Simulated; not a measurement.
# NaLiCl2: optical response, part 3 of 3

Aim: for NaLiCl2, relax the cell, tighten the relaxation for response calculations, get the dielectric function and derive Seebeck coefficients and conductivity over τ.

DFT LDA, scalar-relativistic, plane waves, PAW. This is a trial structure built by rule; it need not be a known or stable form of this composition.

**5. Relaxing to 0.001 eV/Å**


input.yaml

```yaml
crystal:
  lattice:
    - [1.836849229, 1.0605053968, 6.0845663382]
    - [-1.836849229, 1.0605053968, 6.0845663382]
    - [0.0, -2.1210107937, 6.0845663382]
  atoms:
    - { symbol: Na, position: [0.0, 0.0, 0.0] }
    - { symbol: Li, position: [0.5, 0.5, 0.5] }
    - { symbol: Cl, position: [0.7576189065, 0.7576189065, 0.7576189065] }
    - { symbol: Cl, position: [0.2423810935, 0.2423810935, 0.2423810935] }
basis:
  ecutwfc: 420
kpoints:
  mp_grid: { grid: [9, 9, 9] }
hamiltonian:
  xc: lda
scf:
  occupations: { method: fixed }
output:
  forces: true
  stress: true
  eigenvalues: true
relax:
  adjacent_minimum: "off"
  f_tol: 0.001
  max_steps: 60
  cell: { stress_tol: 0.01 }
```

Output:

```text
Warning: RAYON_NUM_THREADS=1 ignored (pool sized by the plan → 1); use --threads N
basis.fft_grid_basis auto: the FFT boxes are laid along the combinations [[1, 0, -1], [0, 1, -1], [0, 0, 1]] of the cell's own vectors, 3.674, 3.674 and 6.444 Å long. The dense box has 25×25×45 points. Along the cell's own vectors, as sized, it would have 45×45×45, 3.24 times as many. Of the 12 symmetry operations that the crystal satisfies within crystal.symmetry.tolerance (time reversal apart; of a slab, those that keep its plane) the dense box along the cell's own vectors carries 12, and the one as laid loses 8 of those. basis.fft_grid_basis: typed keeps the cell's own vectors: state it where this run's energies or levels are differenced outside the engine with another run's, or held beside a run that keeps those vectors.
[... 8 set-up lines as earlier in the session ...]
Crystal: 4 atoms, lattice volume = 71.116 Å³
Basis set: ecut = 420 eV, 1413 PW (Γ), FFT grids on a1−a3, a2−a3, a3
Bands: 17, of which v1, the nominal top of the filled ones, is band 13 counted from 1 (12 counted from 0)
[... 2 set-up lines as earlier in the session ...]
k-points: 85 of 729
[... 12 set-up lines as earlier in the session ...]
SCF iter   1: F=—  HF=-3763.768788 eV  |F-HF|=—  |Δ(HF+E_count)|=         —  Δρ=7.89e-3  dr2=3.49e-2  ethr=1.77e-3  ⟨swp⟩=4.5  Hψ=6585  notcnv=0  defer=139
preconditioner: auto → none  [insulator: Δε(μ)=5.521 eV  Ē_g=12.635 eV  n_scr=16 (ndim 8)  ℏωp=17.6 eV  f_vac=0.000  ε∞_Penn≈2.9]
SCF iter   2: F=—  HF=-3763.751828 eV  |F-HF|=—  |Δ(HF+E_count)|=   1.70e-2  Δρ=2.92e-3  dr2=2.85e-3  ethr=1.34e-4  ⟨swp⟩=2.0  Hψ=3230  notcnv=0  defer=170
SCF iter   3: F=—  HF=-3763.750409 eV  |F-HF|=—  |Δ(HF+E_count)|=   1.42e-3  Δρ=8.38e-4  dr2=5.10e-4  ethr=1.10e-5  ⟨swp⟩=2.0  Hψ=2635  notcnv=0  defer=170
SCF iter   4: F=—  HF=-3763.750259 eV  |F-HF|=—  |Δ(HF+E_count)|=   1.50e-4  Δρ=2.39e-4  dr2=9.53e-5  ethr=1.96e-6  ⟨swp⟩=2.0  Hψ=2635  notcnv=0  defer=170
SCF iter   5: F=—  HF=-3763.750231 eV  |F-HF|=—  |Δ(HF+E_count)|=   2.84e-5  Δρ=5.71e-5  dr2=1.36e-6  ethr=3.67e-7  ⟨swp⟩=2.0  Hψ=1927  notcnv=0  defer=8
SCF iter   6: F=-3763.750230 eV  HF=-3763.750230 eV  |F-HF|=2.50e-8  |Δ(HF+E_count)|=   4.58e-7  Δρ=1.34e-5  dr2=5.35e-8  ethr=3.85e-10  ⟨swp⟩=5.0  Hψ=7667  notcnv=0
SCF 1 converged in 6 iterations: F = -3763.750230 eV  dr2 = 5.35e-8
relax step   1: F+E_penalty+E_count = -3763.75023038 eV  Δ(F+E_penalty+E_count) = +0.000e0 eV  max|allowed force component| = 1.220e-3 eV/Å  Δτ_max = 0.0000 Å  P = +0.022 GPa  Ω = 71.116 Å³  (6 SCF iters, dr2 threshold 1.00e-7 eV, accepted)
Crystal: 4 atoms, lattice volume = 71.146 Å³
[... 2 set-up lines as earlier in the session ...]
iter 1 solved again at ethr=2.71e-9 eV; its pass at ethr=3.10e-3 eV (dr2=7.04e-7 eV) is discarded
SCF iter   1: F=—  HF=-3763.750233 eV  |F-HF|=—  |Δ(HF+E_count)|=         —  Δρ=2.67e-5  dr2=6.28e-7  ethr=2.71e-9  ⟨swp⟩=2.0  Hψ=7135  notcnv=0  defer=2
preconditioner: auto → none  [insulator: Δε(μ)=5.598 eV  Ē_g=12.703 eV  n_scr=16 (ndim 8)  ℏωp=17.6 eV  f_vac=0.000  ε∞_Penn≈2.9]
SCF iter   2: F=—  HF=-3763.750233 eV  |F-HF|=—  |Δ(HF+E_count)|=   1.54e-7  Δρ=1.34e-5  dr2=1.38e-7  ethr=2.42e-9  ⟨swp⟩=2.0  Hψ=2314  notcnv=0  defer=2
SCF iter   3: F=—  HF=-3763.750233 eV  |F-HF|=—  |Δ(HF+E_count)|=   2.76e-8  Δρ=7.08e-6  dr2=2.11e-8  ethr=5.32e-10  ⟨swp⟩=2.0  Hψ=1911  notcnv=0  defer=2
SCF iter   4: F=—  HF=-3763.750233 eV  |F-HF|=—  |Δ(HF+E_count)|=   2.02e-9  Δρ=2.49e-6  dr2=2.85e-9  ethr=8.11e-11  ⟨swp⟩=1.9  Hψ=1954  notcnv=0  defer=2
SCF iter   5: F=-3763.750233 eV  HF=-3763.750233 eV  |F-HF|=1.32e-11  |Δ(HF+E_count)|=  5.78e-10  Δρ=4.51e-7  dr2=8.57e-11  ethr=9.08e-12  ⟨swp⟩=6.0  Hψ=6417  notcnv=0
SCF 2 converged in 5 iterations: F = -3763.750233 eV  dr2 = 8.57e-11
relax step   2: F+E_penalty+E_count = -3763.75023316 eV  Δ(F+E_penalty+E_count) = -2.776e-6 eV  max|allowed force component| = 8.343e-4 eV/Å  Δτ_max = 0.0004 Å  P = +0.007 GPa  Ω = 71.146 Å³  energy of the carried Pulay correction = -6.445e-7 eV  (5 SCF iters, dr2 threshold 2.36e-9 eV, accepted)
[... 1 set-up line as earlier in the session ...]
iter 1 solved again at ethr=2.60e-9 eV; its pass at ethr=3.10e-3 eV (dr2=6.75e-7 eV) is discarded
SCF iter   1: F=—  HF=-3763.750231 eV  |F-HF|=—  |Δ(HF+E_count)|=         —  Δρ=5.95e-5  dr2=5.17e-8  ethr=2.60e-9  ⟨swp⟩=3.0  Hψ=11030  notcnv=0  defer=170
SCF iter   2: F=—  HF=-3763.750233 eV  |F-HF|=—  |Δ(HF+E_count)|=   2.35e-6  Δρ=2.97e-5  dr2=1.29e-8  ethr=1.99e-10  ⟨swp⟩=1.0  Hψ=1445  notcnv=0  defer=170
SCF iter   3: F=—  HF=-3763.750234 eV  |F-HF|=—  |Δ(HF+E_count)|=   7.82e-7  Δρ=1.81e-7  dr2=5.62e-11  ethr=4.97e-11  ⟨swp⟩=1.0  Hψ=1445  notcnv=0  defer=170
SCF iter   4: F=-3763.750234 eV  HF=-3763.750234 eV  |F-HF|=9.09e-13  |Δ(HF+E_count)|=  2.05e-11  Δρ=1.45e-8  dr2=4.77e-13  ethr=1.00e-12  ⟨swp⟩=7.8  Hψ=8381  notcnv=0
SCF 3 converged in 4 iterations: F = -3763.750234 eV  dr2 = 4.77e-13
relax step   3: F+E_penalty+E_count = -3763.75023380 eV  Δ(F+E_penalty+E_count) = -6.411e-7 eV  max|allowed force component| = 8.351e-4 eV/Å  Δτ_max = 0.0000 Å  P = +0.007 GPa  Ω = 71.146 Å³  stress off target by 6.83e-3 GPa  SCF on the basis re-selected at this cell (its energy is not comparable with the rows above)  (4 SCF iters)
basis re-selected at this cell: Δ(F+E_penalty+E_count) = -6.411e-7 eV, ΔP = +0.000 GPa vs the last step (what re-selecting the basis moved, of the pressure what is left beyond the Pulay correction that the steps carried, after the strain that the cell walked since its last selection, with what the two solves' SCF thresholds leave and, on support functions, any second-order correction that the steps lacked; it is no measure of the basis error at this ecutwfc). This SCF's stress stands 6.83e-3 GPa from its target on what of the cell is left free (relax.cell.stress_tol is 1.00e-2 GPa) and its largest allowed force component is 8.35e-4 eV/Å (relax.f_tol is 1.00e-3 eV/Å): within both
SCF converged after 4 iterations
Free energy (F): -3763.750234 eV
Harris-Foulkes:  -3763.750234 eV  (|F-HF|=9.09e-13)
Internal energy: -3763.750234 eV  (E = F + TS)
E sigma→0 (E₀):  -3763.750234 eV
Fermi energy:    2.021457 eV
--- Per-component energies (eV) ---
  E_band       = -319.094533
  E_kinetic    = 467.448184
  E_local      = -1830.930412  (includes V_loc(G=0)·N_el)
  E_nonlocal   = 144.273932
  E_hartree    = 628.563303
  E_xc         = -262.379021
  E_vxc        = -308.735897  (∫ρ·V_xc dr)
  E_paw        = -1513.806710  (= ΣΔE_a)
  E_vpaw       = -48.277102  (= ΣTr[D̂ρ^β])
  E_aug_tail   = 0.000162  (compensation charges beyond the density's cutoff)
  E_ewald      = -1397.441546
  E_core_change = 0.521874  (= ΣΔE_core)
  E_smearing   = -0.000000  (= −TS)
  E_closure    = 0.000000  (closes the sum)
  Σ components = -3763.750234   (vs F -3763.750234, Δ=0.00e0)
--- Forces (eV/Å), atoms counted from 1 ---
  atom   1  Na    -0.00000000     0.00000000    -0.00000000
  atom   2  Li     0.00000000     0.00000000    -0.00000000
  atom   3  Cl     0.00000000    -0.00000000     0.00083505
  atom   4  Cl     0.00000000     0.00000000    -0.00083505
  max |Σ_I F_I| component: 2.17e-19 eV/Å
--- Stress (GPa, compression-positive) ---
        0.006415       0.000000      -0.000000
        0.000000       0.006415      -0.000000
       -0.000000      -0.000000       0.006831
  P = ⅓ Tr σ = 0.0066 GPa (0.066 kbar)
--- Band table (eV; the first three rows and the last of 85) ---
  k-point 0: bands = ["-46.2723", "-40.2201", "-18.8061", "-18.7831", "-18.7831", "-11.2427", "-10.6274", "-0.7802", "1.7024", "1.7024", "2.0004", "2.0215", "2.0215", "7.6190", "8.7323", "11.7748", "11.7748"]
  k-point 1: bands = ["-46.2721", "-40.2198", "-18.8041", "-18.7892", "-18.7843", "-11.1849", "-10.6037", "-0.6831", "1.3475", "1.6212", "1.6810", "1.9613", "1.9667", "8.0196", "9.1772", "11.6126", "12.0062"]
  k-point 2: bands = ["-46.2715", "-40.2192", "-18.8047", "-18.7987", "-18.7873", "-11.0298", "-10.5462", "-0.4096", "0.6247", "0.9258", "1.4302", "1.8067", "1.8302", "8.8881", "9.9659", "11.5163", "11.8890"]
  k-point 84: bands = ["-46.2721", "-40.2198", "-18.8045", "-18.7892", "-18.7843", "-11.0027", "-10.8121", "0.2175", "0.5612", "1.5002", "1.6704", "1.7440", "1.9098", "8.9503", "9.7724", "10.9267", "11.7738"]
--- Relaxed structure (2 steps of the walk, 2 accepted, 1 SCFs on fresh bases) ---
  F+E_penalty+E_count = -3763.75023380 eV   max|allowed force component| = 8.351e-4 eV/Å   (the final SCF, on the basis selected at the relaxed cell)
  cell:  # Å, volume = 71.1462 Å³
    - [1.8369329623999846, 1.060553740308256, 6.0865996775284845]
    - [-1.8369329623999846, 1.060553740308256, 6.0865996775284845]
    - [-9.56313442332346e-34, -2.121107480666529, 6.08659967751977]
  atoms:
    - { symbol: Na, position: [-7.749568637242998e-33, -7.747384269583725e-33, 1.5496952906848923e-32] }
    - { symbol: Li, position: [0.5, 0.5, 0.4999999999999999] }
    - { symbol: Cl, position: [0.7575972094088592, 0.7575972094088592, 0.7575972094088591] }
    - { symbol: Cl, position: [0.24240279059114073, 0.24240279059114073, 0.24240279059114064] }
```

Run time: 20 s. Hardware: 1 thread of an Arm CPU, shared host; peak memory 0.37 GiB.

Relaxation path:

| step | E - E(step 1) (eV/cell) | largest force component (eV/Å) | pressure (GPa) | volume (Å³) |
| --- | --- | --- | --- | --- |
| 1 | 0.0000 | 0.0012 | 0.02 | 71.12 |
| 2 | 0.0000 | 0.0008 | 0.01 | 71.15 |
| 3 | 0.0000 | 0.0008 | 0.01 | 71.15 |

Step 1 is the start. Step 3 repeats the geometry before it on a plane-wave basis chosen anew for that cell, so its energy need not be comparable with the rows above.

Lengths and angles in the start's conventional setting:

|  | before | after | change |
| --- | --- | --- | --- |
| a (Å) | 3.674 | 3.674 | 0.0 % |
| b (Å) | 3.674 | 3.674 | 0.0 % |
| c (Å) | 18.254 | 18.260 | 0.0 % |
| volume (Å³/atom) | 17.78 | 17.79 | 0.0 % |
| shortest distance (Å) | 2.532 | 2.532 | 0.0 % |
| space group (0.01 Å) | R-3m | R-3m | same |

The run keeps the 12 symmetry operations of the start, so it could not have lowered the symmetry.

**6. Dielectric function**

input.yaml

```yaml
crystal:
  lattice:
    - [1.8369329624, 1.0605537403, 6.0865996775]
    - [-1.8369329624, 1.0605537403, 6.0865996775]
    - [0.0, -2.1211074807, 6.0865996775]
  atoms:
    - { symbol: Na, position: [0.0, 0.0, 0.0] }
    - { symbol: Li, position: [0.5, 0.5, 0.5] }
    - { symbol: Cl, position: [0.7575972094, 0.7575972094, 0.7575972094] }
    - { symbol: Cl, position: [0.2424027906, 0.2424027906, 0.2424027906] }
basis:
  ecutwfc: 420
kpoints:
  mp_grid: { grid: [9, 9, 9] }
hamiltonian:
  xc: lda
scf:
  occupations: { method: gaussian, width: 0.01 }
  n_extra_bands: 16
output:
  eigenvalues: true
  optics: { e_range: [0, 14], sigma: 0.1, nscf_kmesh: { grid: [12, 12, 12] } }
checkpoint:
  read: start.run
  write: ck
  compress: false
  write_wavefunctions: false
  write_every: 100000
```

Output:

```text
Warning: RAYON_NUM_THREADS=1 ignored (pool sized by the plan → 1); use --threads N
basis.fft_grid_basis auto: the FFT boxes are laid along the combinations [[1, 0, -1], [0, 1, -1], [0, 0, 1]] of the cell's own vectors, 3.674, 3.674 and 6.446 Å long. The dense box has 25×25×45 points. Along the cell's own vectors, as sized, it would have 45×45×45, 3.24 times as many. Of the 12 symmetry operations that the crystal satisfies within crystal.symmetry.tolerance (time reversal apart; of a slab, those that keep its plane) the dense box along the cell's own vectors carries 12, and the one as laid loses 8 of those. basis.fft_grid_basis: typed keeps the cell's own vectors: state it where this run's energies or levels are differenced outside the engine with another run's, or held beside a run that keeps those vectors.
scf.n_extra_bands = 16 over 13 filled bands (N_el = 26.0): the run solves 29 bands
[... 8 set-up lines as earlier in the session ...]
Crystal: 4 atoms, lattice volume = 71.146 Å³
Basis set: ecut = 420 eV, 1413 PW (Γ), FFT grids on a1−a3, a2−a3, a3
Bands: 29, of which v1, the nominal top of the filled ones, is band 13 counted from 1 (12 counted from 0)
[... 2 set-up lines as earlier in the session ...]
k-points: 85 of 729
[... 9 set-up lines as earlier in the session ...]
Initial density: read from a saved state, or passed on in memory by an earlier SCF of this step, an earlier step, the calling program or the single point that the run made first
[... 2 set-up lines as earlier in the session ...]
iter 1 solved again at ethr=6.45e-9 eV; its pass at ethr=3.10e-3 eV (dr2=1.68e-6 eV) is discarded
SCF iter   1: F=—  HF=-3763.750234 eV  |F-HF|=—  |Δ(HF+E_count)|=         —  Δρ=1.36e-7  dr2=1.66e-11  ethr=6.45e-9  ⟨swp⟩=3.1  Hψ=19085  notcnv=0
eigensolver tolerance schedule: the retry pair's looser diagonalisation over-reported the residual by 101022.09 of it (diagonalisation noise at 0.27 of the residual, at the tolerance the schedule requests for it); recorded, not acted on — ethr = c·dr2/N_el stays at c = 1.0e-1
preconditioner: auto → none  [insulator: Δε(μ)=5.598 eV  Ē_g=17.284 eV  σ=0.010 eV  W_gap=1.00  n_scr=16 (ndim 8)  ℏωp=17.6 eV  f_vac=0.000  D(μ)=0.00/eV (n_scr^D=0)  ε∞_Penn≈2.0]
SCF iter   2: F=—  HF=-3763.750234 eV  |F-HF|=—  |Δ(HF+E_count)|=   1.96e-8  Δρ=1.18e-7  dr2=2.74e-11  ethr=1.00e-12  ⟨swp⟩=3.0  Hψ=4066  notcnv=0
iter 3 did not close the SCF: its close was put off for the readings that it lacked (scf_convergence_deferred on its scf_iter line)
SCF iter   3: F=-3763.750234 eV  HF=-3763.750234 eV  |F-HF|=3.64e-12  |Δ(HF+E_count)|=  6.82e-12  Δρ=6.43e-8  dr2=5.15e-12  ethr=1.00e-12  ⟨swp⟩=1.0  Hψ=2465  notcnv=0
iter 4 did not close the SCF: its close was put off for the readings that it lacked (scf_convergence_deferred on its scf_iter line)
SCF iter   4: F=-3763.750234 eV  HF=-3763.750234 eV  |F-HF|=2.27e-12  |Δ(HF+E_count)|=    0.00e0  Δρ=4.20e-8  dr2=1.97e-12  ethr=1.00e-12  ⟨swp⟩=1.0  Hψ=2465  notcnv=0
iter 5 did not close the SCF: its close was put off for the readings that it lacked (scf_convergence_deferred on its scf_iter line)
SCF iter   5: F=-3763.750234 eV  HF=-3763.750234 eV  |F-HF|=4.55e-13  |Δ(HF+E_count)|=  1.36e-12  Δρ=2.40e-8  dr2=5.90e-13  ethr=1.00e-12  ⟨swp⟩=1.0  Hψ=2465  notcnv=0
iter 6 did not close the SCF: its close was put off for the readings that it lacked (scf_convergence_deferred on its scf_iter line)
SCF iter   6: F=-3763.750234 eV  HF=-3763.750234 eV  |F-HF|=4.55e-13  |Δ(HF+E_count)|=  4.55e-13  Δρ=5.22e-9  dr2=2.90e-14  ethr=1.00e-12  ⟨swp⟩=1.0  Hψ=2465  notcnv=0
SCF iter   7: F=-3763.750234 eV  HF=-3763.750234 eV  |F-HF|=4.55e-13  |Δ(HF+E_count)|=    0.00e0  Δρ=2.82e-9  dr2=8.18e-15  ethr=1.00e-12  ⟨swp⟩=1.0  Hψ=5270  notcnv=0
SCF 1 converged in 7 iterations: F = -3763.750234 eV  dr2 = 8.18e-15
NSCF: frozen V_eff on 189 k-points
Optics k sum: 0 of 189 k-points
[...]
NSCF: frozen V_eff on 1 k-points
NSCF: frozen V_eff on 1 k-points
NSCF: frozen V_eff on 1 k-points
SCF converged after 7 iterations
Free energy (F): -3763.750234 eV
Harris-Foulkes:  -3763.750234 eV  (|F-HF|=4.55e-13)
Internal energy: -3763.750234 eV  (E = F + TS)
E sigma→0 (E₀):  -3763.750234 eV
Fermi energy:    4.820257 eV
--- Per-component energies (eV) ---
  E_band       = -319.094531
  E_kinetic    = 467.448183
  E_local      = -1830.930406  (includes V_loc(G=0)·N_el)
  E_nonlocal   = 144.273932
  E_hartree    = 628.563298
  E_xc         = -262.379021
  E_vxc        = -308.735896  (∫ρ·V_xc dr)
  E_paw        = -1513.806710  (= ΣΔE_a)
  E_vpaw       = -48.277101  (= ΣTr[D̂ρ^β])
  E_aug_tail   = 0.000162  (compensation charges beyond the density's cutoff)
  E_ewald      = -1397.441546
  E_core_change = 0.521874  (= ΣΔE_core)
  E_smearing   = -0.000000  (= −TS)
  E_closure    = 0.000000  (closes the sum)
  Σ components = -3763.750234   (vs F -3763.750234, Δ=0.00e0)
--- Band table (eV; the first three rows and the last of 85) ---
  k-point 0: bands = ["-46.2723", "-40.2201", "-18.8061", "-18.7831", "-18.7831", "-11.2427", "-10.6274", "-0.7802", "1.7024", "1.7024", "2.0004", "2.0215", "2.0215", "7.6190", "8.7323", "11.7748", "11.7748", "12.5546", "13.2851", "13.2851", "14.9184", "15.7102", "15.7102", "17.4089", "17.8339", "17.9159", "17.9159", "18.1704", "19.2456"]
  k-point 1: bands = ["-46.2721", "-40.2198", "-18.8041", "-18.7892", "-18.7843", "-11.1849", "-10.6037", "-0.6831", "1.3475", "1.6212", "1.6810", "1.9613", "1.9667", "8.0196", "9.1772", "11.6126", "12.0062", "12.5531", "12.9071", "13.5034", "14.5366", "14.6965", "15.6739", "17.4809", "17.7531", "18.2325", "18.7136", "19.2317", "19.3327"]
  k-point 2: bands = ["-46.2715", "-40.2192", "-18.8047", "-18.7987", "-18.7873", "-11.0298", "-10.5462", "-0.4096", "0.6247", "0.9258", "1.4302", "1.8067", "1.8302", "8.8881", "9.9659", "11.5163", "11.8890", "12.5065", "12.8721", "13.3006", "13.9874", "14.3296", "16.0175", "16.8239", "17.2486", "18.5251", "20.0760", "20.3078", "20.8432"]
  k-point 84: bands = ["-46.2721", "-40.2198", "-18.8045", "-18.7892", "-18.7843", "-11.0027", "-10.8121", "0.2175", "0.5612", "1.5002", "1.6704", "1.7440", "1.9098", "8.9503", "9.7724", "10.9267", "11.7738", "12.1604", "12.9223", "13.2202", "14.1463", "14.7764", "15.0325", "16.4365", "16.7503", "18.2820", "19.0856", "20.7140", "20.8636"]
```

Run time: 1.9 min. Hardware: 1 thread of an Arm CPU, shared host; peak memory 1.4 GiB.

This is the independent-particle response: no local fields and no excitons. The solved bands cover transitions up to 12.0 eV in what follows. Bands above them add 0.06 to ε₁ at zero energy, put in as a constant. From optics.tsv, light polarised along x:

```
E (eV)     ε₁    ε₂
   0.4   3.24  0.00
   0.8   3.25  0.00
   1.2   3.27  0.00
   1.6   3.30  0.00
   2.0   3.34  0.00
   2.4   3.39  0.00
   2.8   3.45  0.00
   3.2   3.53  0.00
   3.6   3.63  0.00
   4.0   3.75  0.00
   4.4   3.90  0.00
   4.8   4.11  0.00
   5.2   4.39  0.00
   5.6   4.95  0.10
   6.0   5.26  0.54
   6.4   5.68  0.84
   6.8   6.44  1.51
   7.2   6.10  3.66
   7.6   5.05  3.70
   8.0   5.11  3.75
   8.4   4.93  4.15
   8.8   5.79  6.55
   9.2   1.29  5.95
   9.6   1.88  4.38
  10.0   3.10  6.04
  10.4   0.68  6.83
  10.8  -0.96  5.73
  11.2  -1.10  4.62
  11.6  -1.11  4.52
  12.0  -2.03  3.61
```

**7. States by energy, for transport**

input.yaml, as its differences from that of step 6:

```diff
@@ -17,7 +17,6 @@
 scf:
-  occupations: { method: gaussian, width: 0.01 }
-  n_extra_bands: 16
+  occupations: { method: gaussian, width: 0.02 }
 output:
   eigenvalues: true
-  optics: { e_range: [0, 14], sigma: 0.1, nscf_kmesh: { grid: [12, 12, 12] } }
+  states_by_energy: {}
 checkpoint:
```

Output (excerpt; [...] marks lines left out):

```text
Warning: RAYON_NUM_THREADS=1 ignored (pool sized by the plan → 1); use --threads N
[...]
[... 5 set-up lines as earlier in the session ...]
[...]
Crystal: 4 atoms, lattice volume = 71.146 Å³
[...]
NSCF: frozen V_eff on 8 k-points
SCF converged after 2 iterations
Free energy (F): -3763.750234 eV
[...]
E sigma→0 (E₀):  -3763.750234 eV
Fermi energy:    4.820274 eV
[...]
--- Band table (eV; the first three rows and the last of 85) ---
  k-point 0: bands = ["-46.2723", "-40.2201", "-18.8061", "-18.7831", "-18.7831", "-11.2427", "-10.6274", "-0.7802", "1.7024", "1.7024", "2.0004", "2.0215", "2.0215", "7.6190", "8.7323", "11.7748", "11.7748"]
[...]
```

Wall time 11 min (1 thread of an Arm CPU, shared host); peak memory 1.2 GiB.

From states_by_energy.tsv, Boltzmann transport with a constant relaxation time and rigid bands; the chemical potential follows from the electron count.

At 300 K, against doping (cm⁻³); masses are sorted principal values:

```
doping  S xx, yy, zz (μV/K)  conductivity masses (m0)
n 1e18     -384, -384, -383          0.41, 0.45, 0.45
n 1e19     -195, -195, -194          0.41, 0.45, 0.45
n 1e20        -60, -60, -59          0.44, 0.48, 0.48
n 1e21        -15, -15, -13          0.63, 0.64, 0.64
p 1e18        744, 744, 772          2.12, 2.12, 3.26
p 1e19        546, 546, 573          2.12, 2.12, 3.26
p 1e20        349, 349, 375          2.14, 2.14, 3.22
p 1e21        166, 166, 179          2.24, 2.24, 3.02
```

**8. Outcome**

What follows sums up all 3 parts. Changes of volume or cell count from the first structure of part 1.

| quantity | value |
| --- | --- |
| relaxed cell (conventional) | a = 3.674 Å, b = 3.674 Å, c = 18.260 Å, α = 90.00°, β = 90.00°, γ = 120.00° |
| space group (0.01 Å) | R-3m (No. 166) |
| volume | 17.79 Å³/atom |
| formation energy (elements from runs with the same settings, not shown) | -1.99 eV/atom |
| highest peak of ε₂ (x) | 7.8 at 8.9 eV |
| reflectivity at 2.2 eV (x) | 0.09 |
| ε₁ at zero energy (x) | 3.23 |
| α passes 10⁴ cm⁻¹ (x) | at 5.6 eV |
| conductivity masses at 10¹⁸ cm⁻³, 300 K (n, p) | 0.43, 2.40 m0 |
| Seebeck at 10¹⁸ cm⁻³, 300 K (n, p) | -383, 753 μV/K |

The relaxed volume is 5.4 % smaller than at the start. The absorption edge (5.6 eV along x) is to be set beside the least direct gap on the SCF mesh, 5.60 eV. The energies are Kohn-Sham differences, with no quasiparticle shift and no excitons. With a semilocal gap the spectrum usually lies too low in energy, while excitons would move weight downwards. Electrons are the lighter carriers (0.43 against 2.40 m0, harmonic means), so at equal τ they conduct better.
